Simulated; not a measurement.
# Ga3BO3: one candidate of a structure search

The task: take a trial cell of Ga3BO3 to zero force and stress.

Computed with an electronic-structure code (DFT PBE, scalar-relativistic, plane waves, PAW, unless a step's input says otherwise).

## 1. The starting structure

Symmetry: Pm-3m, No. 221, cubic system. Conventional cell: a = 4.534 Å, b = 4.534 Å, c = 4.534 Å, α = 90.00°, β = 90.00°, γ = 90.00°. Around Ga (site symmetry 4/mmm) lie 2 B at 2.27 Å and 4 O at 2.27 Å. B (site symmetry m-3m) is surrounded by 6 Ga at 2.27 Å. O (site symmetry 4/mmm) has 4 Ga at 2.27 Å as nearest neighbours.

Structure file:

```cif
data_structure
_symmetry_space_group_name_H-M 'P 1'
_symmetry_Int_Tables_number 1
_cell_length_a 4.5337
_cell_length_b 4.5337
_cell_length_c 4.5337
_cell_angle_alpha 90.000
_cell_angle_beta 90.000
_cell_angle_gamma 90.000
_cell_volume 93.19
loop_
_atom_site_label
_atom_site_type_symbol
_atom_site_fract_x
_atom_site_fract_y
_atom_site_fract_z
_atom_site_occupancy
Ga1 Ga 0.50000 0.00000 0.00000 1
Ga2 Ga 0.00000 0.50000 0.00000 1
Ga3 Ga 0.00000 0.00000 0.50000 1
B1 B 0.00000 0.00000 0.00000 1
O1 O 0.00000 0.50000 0.50000 1
O2 O 0.50000 0.00000 0.50000 1
O3 O 0.50000 0.50000 0.00000 1
```

The cell is invented: random cell by space group and Wyckoff sites (Pm-3m, No. 221). Its size is a rough estimate.

## 2. Probe: one point on a coarse mesh

The input, input.yaml:

```yaml
crystal:
  lattice:
    - [4.53373744, 0.0, 0.0]
    - [0.0, 4.53373744, 0.0]
    - [0.0, 0.0, 4.53373744]
  atoms:
    - { symbol: Ga, position: [0.5, 0.0, 0.0] }
    - { symbol: Ga, position: [0.0, 0.5, 0.0] }
    - { symbol: Ga, position: [0.0, 0.0, 0.5] }
    - { symbol: B, position: [0.0, 0.0, 0.0] }
    - { symbol: O, position: [0.0, 0.5, 0.5] }
    - { symbol: O, position: [0.5, 0.0, 0.5] }
    - { symbol: O, position: [0.5, 0.5, 0.0] }
basis:
  ecutwfc: 420
kpoints:
  mp_grid: { grid: [4, 4, 4] }
hamiltonian:
  xc: pbe
scf:
  occupations: { method: gaussian, width: 0.1 }
  lower_state_search: "off"
output:
  forces: true
  stress: true
  eigenvalues: true
```

Run with:

```console
$ dft run input.yaml --threads 1 --pin off --max-ram 2048MiB --backend cpu --events-out ev --progress --plain --runs-dir out
```

Output, cut to the lines that bear on the results:

```text
[...]
SCF converged after 7 iterations
Free energy (F): -13202.019782 eV
[...]
E sigma→0 (E₀):  -13202.001793 eV
Entropy (-TS):   -0.035977 eV (-5.140 meV/atom)
Fermi energy:    6.152391 eV
[...]
--- Forces (eV/Å), atoms counted from 1 ---
  atom   1  Ga     0.00000000    -0.00000000     0.00000000
  atom   2  Ga     0.00000000    -0.00000000     0.00000000
  atom   3  Ga     0.00000000     0.00000000    -0.00000000
  atom   4  B     -0.00000000     0.00000000     0.00000000
  atom   5  O      0.00000000     0.00000000     0.00000000
  atom   6  O      0.00000000    -0.00000000    -0.00000000
  atom   7  O      0.00000000     0.00000000    -0.00000000
[...]
--- Stress (GPa, compression-positive) ---
      -17.983248      -0.000000       0.000000
        0.000000     -17.983248       0.000000
        0.000000       0.000000     -17.983248
  P = ⅓ Tr σ = -17.9832 GPa (-179.832 kbar)
--- Band table (eV; the first three rows and the last of 10) ---
[...]
```

It took 4 s on 1 thread of Arm Neoverse N1, shared host; peak memory 0.34 GiB.

From the probe: pressure -18.0 GPa, largest force 0.00 eV/Å, gap on this mesh none (metal). A guess like this is first relaxed loosely on the coarse mesh.

## 3. Spin check on a coarse mesh

Changes to input.yaml since step 2:

```diff
@@ -10,5 +10,5 @@
     - { symbol: B, position: [0.0, 0.0, 0.0] }
-    - { symbol: O, position: [0.0, 0.5, 0.5] }
-    - { symbol: O, position: [0.5, 0.0, 0.5] }
-    - { symbol: O, position: [0.5, 0.5, 0.0] }
+    - { symbol: O, position: [0.0, 0.5, 0.5], spin: 1.0 }
+    - { symbol: O, position: [0.5, 0.0, 0.5], spin: 1.0 }
+    - { symbol: O, position: [0.5, 0.5, 0.0], spin: 1.0 }
 basis:
@@ -26 +26,4 @@
   eigenvalues: true
+  populations: true
+magnetization:
+  spin_polarized: true
```

Run with:

```console
$ dft run input.yaml --threads 1 --pin off --max-ram 2048MiB --backend cpu --events-out ev --progress --plain --runs-dir out
```

Output, cut to the lines that bear on the results:

```text
[...]
SCF converged after 19 iterations
Magnetization: 1.0981 μB (30.5491 up, 29.4509 down)
Absolute magnetization: 1.1610 μB (∫|ρ↑−ρ↓|, with the PAW one-centre terms)
Spin contamination: 0.0035 ħ² per cell (⟨S²⟩ above its minimum at these occupations)
[...]
Free energy (F): -13202.030290 eV
[...]
E sigma→0 (E₀):  -13202.017979 eV
Entropy (-TS):   -0.024623 eV (-3.518 meV/atom)
Fermi energy:    6.189626 eV
[...]
        0.000000       0.000000     -17.570844
  P = ⅓ Tr σ = -17.5708 GPa (-175.708 kbar)
--- Band table (eV; the first three rows and the last of 20) ---
[...]
--- Löwdin populations: 7 sites ---
  site symbol       q [e]    m [muB]
     0     Ga     12.1799    -0.0069
     1     Ga     12.1799    -0.0069
     2     Ga     12.1799    -0.0069
     3      B      3.6388     0.3076
     4      O      6.5469     0.2707
     5      O      6.5469     0.2707
     6      O      6.5469     0.2707
  spilling = 0.003010 (of n_electrons = 60.000000)
```

Wall time 16 s (1 thread of Arm Neoverse N1, shared host); peak memory 0.36 GiB.

Per atom:

```tsv
atom	moment in the atom's sphere (μB)	Löwdin electrons
Ga1	0.01	12.18
Ga2	0.01	12.18
Ga3	0.01	12.18
B4	0.18	3.64
O5	0.25	6.55
O6	0.25	6.55
O7	0.25	6.55
```

The Löwdin counts miss 0.18 of the 60 electrons, which the atomic orbitals do not span, so they are no charges.

The same cell is solved with trial moments on O. The largest site moment that stays is 0.25 μB and the cell's total 1.10 μB. 

(Part 1 of 3 ends here.)
